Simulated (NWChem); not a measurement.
## Ionisation of C3H7O

```xyz
11

C      1.3018    -0.6544     0.1298
C      0.0138    -0.0016    -0.2130
C     -1.2911    -0.6332     0.1246
O      0.0804     1.3635    -0.1536
H      1.5215    -0.6037     1.2176
H      1.2956    -1.7164    -0.1563
H      2.1362    -0.1568    -0.3881
H     -2.1256    -0.1644    -0.4272
H     -1.5347    -0.5524     1.2067
H     -1.2912    -1.7032    -0.1301
H     -0.7923     1.7246    -0.3423
```
Charge 0, spin multiplicity 2.

Everything below was run with NWChem. All single points use one geometry, from UPBE0/def2-SVP, a minimum by its harmonic frequencies. It is one conformer; others weren't searched.

Basis set: def2-TZVP. −ε marks an orbital energy of the parent.

B3LYP has NWChem's definition, with VWN1-RPA local correlation. The structure started from a generated list of species. The stability of the SCF solutions was not checked.

### Question
One of these methods gave a first vertical ionisation energy of 3.17 eV. Which?
(A) G0W0@PBE
(B) −ε(alpha HOMO) of BHandHLYP
(C) −ε(alpha HOMO) of PBE
(D) −ε(alpha HOMO) of B3LYP

### Answer
C, −ε(alpha HOMO) of PBE. The others give 5.88 (−ε(alpha HOMO) of BHandHLYP), 4.31 (−ε(alpha HOMO) of B3LYP), 6.09 (G0W0@PBE).
